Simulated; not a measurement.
# HfPbO3: what a guessed cell relaxes into, part 2 of 2

The task: take a trial cell of HfPbO3 to zero force and stress.

DFT PBE, scalar-relativistic, plane waves, PAW.

## (4) Final relaxation

The end of the coarse run is made exact in the group found at a tolerance of 0.06 Å and reduced to its primitive cell.

Contents of input.yaml:

```yaml
crystal:
  lattice:
    - [3.4474026841, -3.4850156928, 0.0]
    - [3.4474026841, 3.4850156928, 0.0]
    - [0.0, 0.0, 3.7514563671]
  atoms:
    - { symbol: Hf, position: [0.5, 0.5, 0.0] }
    - { symbol: Pb, position: [0.0, 0.0, 0.5] }
    - { symbol: O, position: [0.0, 0.5, 0.5] }
    - { symbol: O, position: [0.5, 0.0, 0.5] }
    - { symbol: O, position: [0.5, 0.5, 0.5] }
basis:
  ecutwfc: 420
kpoints:
  mp_grid: { grid: [8, 8, 10] }
hamiltonian:
  xc: pbe
scf:
  occupations: { method: gaussian, width: 0.1 }
output:
  forces: true
  stress: true
  eigenvalues: true
relax:
  adjacent_minimum: "off"
  f_tol: 0.01
  max_steps: 80
  cell: { stress_tol: 0.05 }
```

Launch:

```console
> dft run input.yaml --threads 1 --pin off --max-ram 2560MiB --backend cpu --events-out ev --progress --plain --runs-dir out
```

What it wrote, cut to the lines that bear on the results:

```text
Warning: RAYON_NUM_THREADS=1 ignored (pool sized by the plan → 1); use --threads N
[...]
Pseudopotentials: kind: paw
Pseudopotential: Hf, paw, valence charge 26, recommended cutoff 420 eV (normal), Hf.paw
Pseudopotential: Pb, paw, valence charge 14, recommended cutoff 420 eV (normal), Pb.paw
Pseudopotential: O, paw, valence charge 6, recommended cutoff 420 eV (normal), O.paw
Functional definition: PBE
[...]
Crystal: 5 atoms, lattice volume = 90.142 Å³
Basis set: ecut = 420 eV, 1761 PW (Γ), exchange–correlation on 72×72×54 points (8 copies of the dense FFT grid, shifted against one another)
Bands: 35, of which v1, the nominal top of the filled ones, is band 29 counted from 1 (28 counted from 0)
Symmetry: 8 space group operations
Space group: Cmmm (ITA 65), of the structure as read, at distance tolerance 4.5e-5 Å
k-points: 126 of 640
[...]
        0.045698       0.000000       0.000000
        0.000000      -0.014630       0.000000
        0.000000       0.000000       0.006495
  P = ⅓ Tr σ = 0.0125 GPa (0.125 kbar)
--- Band table (eV; the first three rows and the last of 126) ---
[...]
--- Relaxed structure (3 steps of the walk, 3 accepted, 1 SCFs on fresh bases) ---
  F+E_penalty+E_count = -29326.02468992 eV   max|allowed force component| = 3.534e-29 eV/Å   (the final SCF, on the basis selected at the relaxed cell)
  cell:  # Å, volume = 90.4535 Å³
    - [3.4689679111429674, -3.4751945956989942, 0.0]
    - [3.4689679111429674, 3.4751945956989942, 0.0]
    - [0.0, 0.0, 3.7515965353388383]
  atoms:
    - { symbol: Hf, position: [0.49999999999999994, 0.49999999999999994, 0.0] }
    - { symbol: Pb, position: [-2.618724135695804e-36, -2.618724135695804e-36, 0.4999999999999999] }
    - { symbol: O, position: [0.0, 0.49999999999999994, 0.4999999999999999] }
    - { symbol: O, position: [0.49999999999999994, 0.0, 0.4999999999999999] }
    - { symbol: O, position: [0.49999999999999994, 0.49999999999999994, 0.4999999999999999] }
```

Wall time 1.8 min (1 thread of Intel Xeon at 2.70GHz, shared host); peak memory 0.62 GiB.

Relaxation path:

| step | energy from step 1 (eV/cell) | largest force component (eV/Å) | pressure (GPa) | volume (Å³) |
| --- | --- | --- | --- | --- |
| 1 | 0.0000 | 0.0000 | 0.23 | 90.14 |
| 2 | 0.0007 | 0.0000 | -0.15 | 90.64 |
| 3 | 0.0001 | 0.0000 | 0.00 | 90.45 |
| 4 | -0.0008 | 0.0000 | 0.01 | 90.45 |

Step 1 is the start. Step 4 repeats the geometry before it on a plane-wave basis chosen anew for that cell, so its energy need not be comparable with the rows above.

Lengths and angles in the start's conventional setting:

|  | before | after | change |
| --- | --- | --- | --- |
| a (Å) | 6.895 | 6.938 | +0.6 % |
| b (Å) | 6.970 | 6.950 | -0.3 % |
| c (Å) | 3.751 | 3.752 | 0.0 % |
| volume (Å³/atom) | 18.03 | 18.09 | +0.3 % |
| shortest distance (Å) | 1.876 | 1.876 | 0.0 % |
| space group (0.01 Å) | Cmmm | Cmmm | same |

The run keeps the 8 symmetry operations of the start, so it could not have lowered the symmetry.

## (5) What came out

What follows sums up all 2 parts. Changes of volume or cell count from the first structure of part 1.

| quantity | value |
| --- | --- |
| symmetry at the end (tolerance 0.05 Å) | space group P4/mmm (No. 123) |
| conventional cell | a = 4.910 Å, b = 4.910 Å, c = 3.752 Å, α = 90.00°, β = 90.00°, γ = 90.00° |
| volume | 18.09 Å³/atom |
| energy over the elements (uncorrected; H, N, O, F and Cl as molecules) | -0.67 eV/atom |
| gap on the mesh | none (metal) |

The symmetry goes from space group Cmmm (No. 65) to space group P4/mmm (No. 123) (read at 0.05 Å; 0.001 Å gives Cmmm (No. 65)), and the volume per atom grows by 8.7 % from the first guess. It lies below the elements, which doesn't yet make it stable: competing phases were not computed in this session. No finished test with a distortion of lower symmetry is shown, so the end may be a saddle point. The runs treat Hf, Pb without spin-orbit coupling.
